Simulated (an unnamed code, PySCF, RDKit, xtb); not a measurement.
# CH5O3Sc: which of the isomers drawn lies lowest?, part 2 of 2

A sample of isomers of CH5O3Sc is drawn. Aim: find which of them has the lowest free energy at 298.15 K, then its properties. The sample is small against all isomers, and the most stable one of this formula need not be in it. One structure proposed beforehand is put among the starts (marked given), to see whether the search confirms or beats it.

xtb, the unnamed code and PySCF; isolated molecules. Earlier steps stand in the parts before.

### 12 Free energies and the winner

Energies in kcal/mol from c152; G adds the thermal terms to the CCSD(T)/def2-SVP + MP2/def2-TZVPP - MP2/def2-SVP energy. The columns left of the relaxed level are at the tight-binding geometries.

```csv
label,SMILES,spin,HF/STO-3G,r2SCAN-D4/def2-SVP,PBE0-D4/def2-SVP,HF/def2-SVP,MP2/def2-SVP,CCSD(T)/def2-SVP + MP2/def2-TZVPP - MP2/def2-SVP,G,share at equilibrium,T1
c152,C[O][Sc]([OH])[OH],singlet,0.0,0.0,0.0,0.0,0.0,0.0,0.0,100.0 %,0.016
c595,C[O][Sc]([OH])[OH],triplet,117.8,97.1,96.5,98.0,119.5,109.3,107.7,< 0.1 %,0.038
```

Lowest found: c152, `C[O][Sc]([OH])[OH]`, a singlet. Bond lengths: C1–O2 1.376 Å, O2–Sc5 1.865 Å, O3–Sc5 1.861 Å, O4–Sc5 1.863 Å, C1–H6 1.108 Å, C1–H7 1.108 Å, C1–H8 1.108 Å, O3–H9 0.957 Å, O4–H10 0.957 Å. Some angles: C1–O2–Sc5 172.3°, O2–Sc5–O3 120.4°, O2–Sc5–O4 119.5°, O3–Sc5–O4 120.1°, O2–C1–H6 111.7°, O2–C1–H7 111.7°, O2–C1–H8 112.2°, Sc5–O3–H9 160.0°, Sc5–O4–H10 157.7°, H6–C1–H7 106.7°.

```xyz
10

C     0.0733   -1.9005   -0.9508
O     0.0071   -0.7537   -0.1941
O    -0.7693    1.1482    2.3019
O     0.9141    2.3372   -0.1807
Sc    0.0480    0.9103    0.6474
H    -0.9349   -2.2788   -1.2100
H     0.5916   -2.7174   -0.4116
H     0.6167   -1.7430   -1.9031
H    -1.2566    0.9496    3.1008
H     1.2390    3.2298   -0.2944
```

### 13 Density, orbitals and dipole (PBE0/def2-TZVPD)

input.yaml

```yaml
crystal:
  periodic: [false, false, false]
  atoms:
    - {symbol: C, position_ang: [0.073261, -1.900502, -0.950764]}
    - {symbol: O, position_ang: [0.007065, -0.753667, -0.194064]}
    - {symbol: O, position_ang: [-0.769261, 1.148174, 2.301946]}
    - {symbol: O, position_ang: [0.914080, 2.337166, -0.180692]}
    - {symbol: Sc, position_ang: [0.048003, 0.910256, 0.647366]}
    - {symbol: H, position_ang: [-0.934887, -2.278803, -1.210022]}
    - {symbol: H, position_ang: [0.591614, -2.717400, -0.411632]}
    - {symbol: H, position_ang: [0.616723, -1.742952, -1.903146]}
    - {symbol: H, position_ang: [-1.256618, 0.949619, 3.100828]}
    - {symbol: H, position_ang: [1.238997, 3.229787, -0.294373]}
basis:
  gaussian:
    orbitals: def2-TZVPD
output: {forces: true, orbitals: {seedname: orbitals}}
hamiltonian:
  xc: pbe0
```

Launch:

```console
$ dft run input.yaml --threads 2 --pin off --max-ram 5220MiB --events-out events.jsonl --progress --plain --runs-dir runs
```

The log of the run, cut to the lines that bear on the results:

```text
Warning: RAYON_NUM_THREADS=2 ignored (pool sized by the plan → 2); use --threads N
Functional definition: PBE0
  name "PBE0"
[...]
1541 factors; their error is unknown
[...]
mean field -27954.56318797 eV, -1027.3112488742 hartree, gradient 1.9e-5 eV, S^2 0.000000; 0 other end points of the search recorded, 0 dependent functions left out
[...]
reference -27954.56323860 eV, -1027.3112507349 hartree; 28, 28 occupied and 222, 222 virtual orbitals, 1541 factors
Total energy: -27954.56323860 eV, -1027.3112507349 hartree
Atom 0 at     0.073261    -1.900502    -0.950764 Å, force     0.026169    -0.565552    -0.360818 eV/Å
Atom 1 at     0.007065    -0.753667    -0.194064 Å, force    -0.004918    -0.021452    -0.002624 eV/Å
Atom 2 at    -0.769261     1.148174     2.301946 Å, force    -0.310974    -0.006957     0.575789 eV/Å
Atom 3 at     0.914080     2.337166    -0.180692 Å, force     0.274660     0.551528    -0.208080 eV/Å
Atom 4 at     0.048003     0.910256     0.647366 Å, force    -0.013067    -0.247905    -0.112196 eV/Å
Atom 5 at    -0.934887    -2.278803    -1.210022 Å, force     0.240831     0.146446     0.096467 eV/Å
Atom 6 at     0.591614    -2.717400    -0.411632 Å, force    -0.126726     0.251942    -0.095843 eV/Å
Atom 7 at     0.616723    -1.742952    -1.903146 Å, force    -0.133507     0.016135     0.264282 eV/Å
Atom 8 at    -1.256618     0.949619     3.100828 Å, force     0.102456     0.059754    -0.157961 eV/Å
Atom 9 at     1.238997     3.229787    -0.294373 Å, force    -0.054923    -0.183940     0.000984 eV/Å
Dipole moment:    -0.047068    -0.002619     0.086564 e Å
```

Run time: 11 s. Hardware: 2 threads of Arm Neoverse V1, shared host; peak memory 0.77 GiB.

### 14 Electronic excitations (TD-PBE0/def2-SVPD)

An in-house driver calls PySCF's response routines at TD-PBE0/def2-SVPD; it has no typed input.

The log of the run:

```text
coarse grid: 40520 points
cycle   1  E = -1026.5311929205  dE =  2.840e-01  |g| = 1.269e+00  |ddm| = 3.887e+00
cycle   2  E = -1026.2295996908  dE =  3.016e-01  |g| = 1.788e+00  |ddm| = 2.977e+00
cycle   3  E = -1026.9051488916  dE = -6.755e-01  |g| = 3.065e-01  |ddm| = 1.570e+00
cycle   4  E = -1026.9218901067  dE = -1.674e-02  |g| = 1.401e-01  |ddm| = 5.076e-01
cycle   5  E = -1026.9264698688  dE = -4.580e-03  |g| = 2.583e-02  |ddm| = 1.317e-01
cycle   6  E = -1026.9266141813  dE = -1.443e-04  |g| = 9.064e-03  |ddm| = 2.690e-02
cycle   7  E = -1026.9266294521  dE = -1.527e-05  |g| = 4.047e-03  |ddm| = 8.134e-03
cycle   8  E = -1026.9266325730  dE = -3.121e-06  |g| = 3.405e-04  |ddm| = 2.762e-03
final grid: 84736 points
cycle   9  E = -1026.9268150010  dE = -5.276e-08  |g| = 3.849e-04  |ddm| = 2.734e-03
cycle  10  E = -1026.9268149453  dE =  5.568e-08  |g| = 6.484e-04  |ddm| = 7.491e-04
cycle  11  E = -1026.9268150338  dE = -8.849e-08  |g| = 8.302e-05  |ddm| = 4.477e-04
cycle  12  E = -1026.9268150351  dE = -1.286e-09  |g| = 1.428e-05  |ddm| = 6.944e-05
cycle  13  E = -1026.9268150351  dE = -4.184e-11  |g| = 3.971e-06  |ddm| = 1.344e-05
converged SCF energy = -1026.9268150351

Static polarisability (au): isotropic 59.201, principal 43.272 60.434 73.896

Singlet excitations
state   eV       nm        f      main configurations
  1   4.8117    257.7   0.00092   H->L 0.98
  2   5.0000    248.0   0.01414   H-1->L 0.98
  3   5.6884    218.0   0.00440   H-2->L 0.98
  4   5.8211    213.0   0.04022   H-3->L 0.97
  5   5.9346    208.9   0.00215   H-5->L 0.97
  6   5.9358    208.9   0.01029   H-4->L 0.98
  7   6.1233    202.5   0.00014   H->L+1 0.98
  8   6.3640    194.8   0.00082   H->L+3 0.97

Triplet excitations (Tamm-Dancoff, eV): 4.7816 4.8785 5.6344
```

The roots found:

```csv
excited state,energy (eV),strength
1,4.812,0.0009
2,5.000,0.0141
3,5.688,0.0044
4,5.821,0.0402
5,5.935,0.0022
6,5.936,0.0103
7,6.123,0.0001
8,6.364,0.0008
```

### 15 NMR shieldings (GIAO PBE0/pcSseg-1)

An in-house driver calls PySCF's response routines at GIAO PBE0/pcSseg-1; it has no typed input.

The log of the run:

```text
coarse grid: 40520 points
cycle   1  E = -1026.6957711865  dE =  2.904e-01  |g| = 1.364e+00  |ddm| = 3.340e+00
cycle   2  E = -1026.5532607687  dE =  1.425e-01  |g| = 1.679e+00  |ddm| = 2.129e+00
cycle   3  E = -1027.0659148132  dE = -5.127e-01  |g| = 2.964e-01  |ddm| = 1.258e+00
cycle   4  E = -1027.0814202240  dE = -1.551e-02  |g| = 1.091e-01  |ddm| = 2.191e-01
cycle   5  E = -1027.0836122791  dE = -2.192e-03  |g| = 2.721e-02  |ddm| = 6.812e-02
cycle   6  E = -1027.0837779913  dE = -1.657e-04  |g| = 7.534e-03  |ddm| = 2.130e-02
cycle   7  E = -1027.0837863873  dE = -8.396e-06  |g| = 4.377e-03  |ddm| = 6.183e-03
cycle   8  E = -1027.0837897601  dE = -3.373e-06  |g| = 2.108e-04  |ddm| = 2.042e-03
final grid: 84736 points
cycle   9  E = -1027.0839997823  dE = -3.729e-08  |g| = 3.527e-04  |ddm| = 6.080e-04
cycle  10  E = -1027.0839997249  dE =  5.733e-08  |g| = 6.589e-04  |ddm| = 5.554e-04
cycle  11  E = -1027.0839998065  dE = -8.158e-08  |g| = 3.596e-05  |ddm| = 3.530e-04
cycle  12  E = -1027.0839998067  dE = -2.276e-10  |g| = 9.831e-06  |ddm| = 2.318e-05
converged SCF energy = -1027.0839998067

GIAO shielding tensors (ppm)
atom      isotropic    diamagn.    paramagn.     s11        s22        s33       span
  0 C      123.357     238.417    -115.060     91.112     95.772    183.187     92.075
  1 O      155.088     402.757    -247.669      2.272    145.488    317.504    315.232
  2 O      142.055     394.655    -252.600    -51.581    112.497    365.249    416.830
  3 O      137.682     393.133    -255.452    -65.414    118.064    360.395    425.809
  4 Sc     720.769    1513.493    -792.724    411.284    863.527    887.496    476.213
  5 H       27.426      27.137       0.289     24.020     25.298     32.959      8.939
  6 H       27.427      26.972       0.455     24.029     25.294     32.958      8.929
  7 H       27.061      27.307      -0.247     23.763     25.241     32.178      8.415
  8 H       29.351      31.949      -2.598     22.275     23.617     42.161     19.885
  9 H       29.083      31.188      -2.104     22.022     23.717     41.511     19.489
```

Isotropic shieldings, averaged over atoms that the bond graph makes equivalent (absolute, not shifts):

```csv
atoms,shielding (ppm)
C1,123.4
O2,155.1
"O3, O4",139.9
Sc5,720.8
"H6, H7, H8",27.30
"H9, H10",29.22
```

### 16 The cation at the same geometry (PBE0/def2-TZVPD)

input.yaml: that of step 13 with these lines changed.

```diff
@@ -16,4 +16,7 @@
     orbitals: def2-TZVPD
-output: {forces: true, orbitals: {seedname: orbitals}}
+total_charge: 1
+magnetization:
+  spin_polarized: true
+  initial_magnetization: 1
 hamiltonian:
-  xc: pbe0
+  xc: {name: PBE0}
```

Launch:

```console
$ dft run input.yaml --threads 2 --pin off --max-ram 5220MiB --events-out events.jsonl --progress --plain --runs-dir runs
```

The log of the run:

```text
Warning: RAYON_NUM_THREADS=2 ignored (pool sized by the plan → 2); use --threads N
[... 2 set-up lines as earlier in the session ...]
  parameter a = 0.25
  parameter kappa = 0.804
  parameter beta = 0.06672455060314922
  exchange = (1 - a)*pbe_x(kappa = kappa, mu = beta*pi^2/3) + a*exact_x
  correlation = pbe_c(beta = beta)
1541 factors; their error is unknown
mean field evaluation 1: about -27916.8888 eV, gradient 9.1e1 eV
mean field evaluation 2: about -27660.8889 eV, gradient 2.6e2 eV
mean field evaluation 4: about -27934.3525 eV, gradient 5.0e1 eV
mean field evaluation 8: about -27944.6752 eV, gradient 2.1e0 eV
mean field evaluation 16: about -27944.7586 eV, gradient 3.6e-2 eV
mean field evaluation 32: about -27944.9962 eV, gradient 6.7e-5 eV
mean field -27944.99615935 eV, -1026.9596670576 hartree, gradient 1.3e-5 eV, S^2 0.762741; 6 other end points of the search recorded, 0 dependent functions left out
reference -27944.99620683 eV, -1026.9596688022 hartree; 28, 27 occupied and 222, 223 virtual orbitals, 1541 factors
Total energy: -27944.99620683 eV, -1026.9596688022 hartree
```

Run time: 56 s. Hardware: 2 threads of Arm Neoverse V1, shared host; peak memory 1.3 GiB.

Difference from the parent: 9.57 eV.

### 17 The anion at the same geometry (PBE0/def2-TZVPD)

input.yaml: that of step 16 with these lines changed.

```diff
@@ -14,9 +14,6 @@
 basis:
-  gaussian:
-    orbitals: def2-TZVPD
-total_charge: 1
-magnetization:
-  spin_polarized: true
-  initial_magnetization: 1
-hamiltonian:
-  xc: {name: PBE0}
+  gaussian: {orbitals: def2-TZVPD}
+total_charge: -1
+magnetization: {spin_polarized: true, initial_magnetization: 1}
+hamiltonian: {xc: pbe0}
+scf: {lower_state_search: "off"}
```

Launch:

```console
$ dft run input.yaml --threads 2 --pin off --max-ram 5220MiB --events-out events.jsonl --progress --plain --runs-dir runs
```

The log of the run, cut to the lines that bear on the results:

```text
Warning: RAYON_NUM_THREADS=2 ignored (pool sized by the plan → 2); use --threads N
[... 2 set-up lines as earlier in the session ...]
[...]
1541 factors; their error is unknown
[...]
mean field -27954.54974144 eV, -1027.3107547237 hartree, gradient 4.3e-6 eV, S^2 0.751303; 0 other end points of the search recorded, 0 dependent functions left out
reference -27954.54978841 eV, -1027.3107564498 hartree; 29, 28 occupied and 221, 222 virtual orbitals, 1541 factors
Total energy: -27954.54978841 eV, -1027.3107564498 hartree
Checks for a lower state left out: stability, starts, cluster_reference, orbital_swaps, neighbouring_geometries, increment
```

Run time: 11 s. Hardware: 2 threads of Arm Neoverse V1, shared host; peak memory 0.83 GiB.

Parent less the species with the added electron: -0.01 eV. The extra electron isn't bound at this geometry, so the number measures the basis, not the molecule.

### 18 The triplet at the same geometry (PBE0/def2-TZVPD)

input.yaml: that of step 17 with these lines changed.

```diff
@@ -15,5 +15,3 @@
   gaussian: {orbitals: def2-TZVPD}
-total_charge: -1
-magnetization: {spin_polarized: true, initial_magnetization: 1}
 hamiltonian: {xc: pbe0}
-scf: {lower_state_search: "off"}
+magnetization: {spin_polarized: true, initial_magnetization: 2}
```

Launch:

```console
$ dft run input.yaml --threads 2 --pin off --max-ram 5220MiB --events-out events.jsonl --progress --plain --runs-dir runs
```

The log of the run, cut to the lines that bear on the results:

```text
Warning: RAYON_NUM_THREADS=2 ignored (pool sized by the plan → 2); use --threads N
[... 7 set-up lines as earlier in the session ...]
1541 factors; their error is unknown
mean field evaluation 1: about -27934.3507 eV, gradient 6.6e1 eV
mean field evaluation 2: about -27801.3335 eV, gradient 1.5e2 eV
mean field evaluation 4: about -27948.2716 eV, gradient 2.0e1 eV
mean field evaluation 8: about -27949.7234 eV, gradient 7.2e-1 eV
mean field evaluation 16: about -27949.7822 eV, gradient 1.4e-2 eV
mean field evaluation 32: about -27949.7822 eV, gradient 1.2e-4 eV
mean field -27949.78223472 eV, -1027.1355520833 hartree, gradient 8.0e-6 eV, S^2 2.011619; 6 other end points of the search recorded, 0 dependent functions left out
reference -27949.78229574 eV, -1027.1355543257 hartree; 29, 27 occupied and 221, 223 virtual orbitals, 1541 factors
Total energy: -27949.78229574 eV, -1027.1355543257 hartree
```

Run time: 59 s. Hardware: 2 threads of Arm Neoverse V1, shared host; peak memory 1.3 GiB.

It lies 4.78 eV above the singlet.

### 19 What came out

This closing draws on all 2 parts.

| quantity | value |
| --- | --- |
| lowest structure found | C[O][Sc]([OH])[OH], singlet |
| next finalist | C[O][Sc]([OH])[OH], triplet, 107.7 kcal/mol higher in G |
| share at equilibrium, among the finalists | 100.0 % |
| funnel | 10 starts, 2 minima at GFN2-xTB, 2 screening runs, 2 relaxed, 2 ranked |
| dipole moment (PBE0/def2-TZVPD) | 0.47 D |
| HOMO energy (PBE0/def2-TZVPD) | -7.57 eV |
| LUMO energy (PBE0/def2-TZVPD) | -1.36 eV |
| HOMO–LUMO gap (PBE0/def2-TZVPD) | 6.21 eV |
| lowest excitation (TD-PBE0/def2-SVPD) | 4.81 eV (f = 0.001) |
| strongest of the states computed, same level | 5.82 eV (f = 0.040) |
| lowest triplet excitation, same level, Tamm-Dancoff | 4.78 eV |
| vertical ionisation energy | 9.57 eV |
| vertical electron affinity | -0.01 eV (unbound: the value depends on the basis) |
| vertical triplet less singlet | +4.78 eV |

In words: The lowest structure found is `C[O][Sc]([OH])[OH]`. The margin of 107.7 kcal/mol over the next finalist is beyond the usual error of the last level; it says nothing of structures that weren't ranked. The structure proposed beforehand is the winner. The search is not exhaustive (a finite list of starts, one conformer a finalist), so a lower isomer can't be ruled out. Only 1 drawn pattern was tried, so whole families of isomers are missing, and the result ranks this sample alone. The lowest isomer need not be the one that is made and kept in a bottle, which depends on barriers.
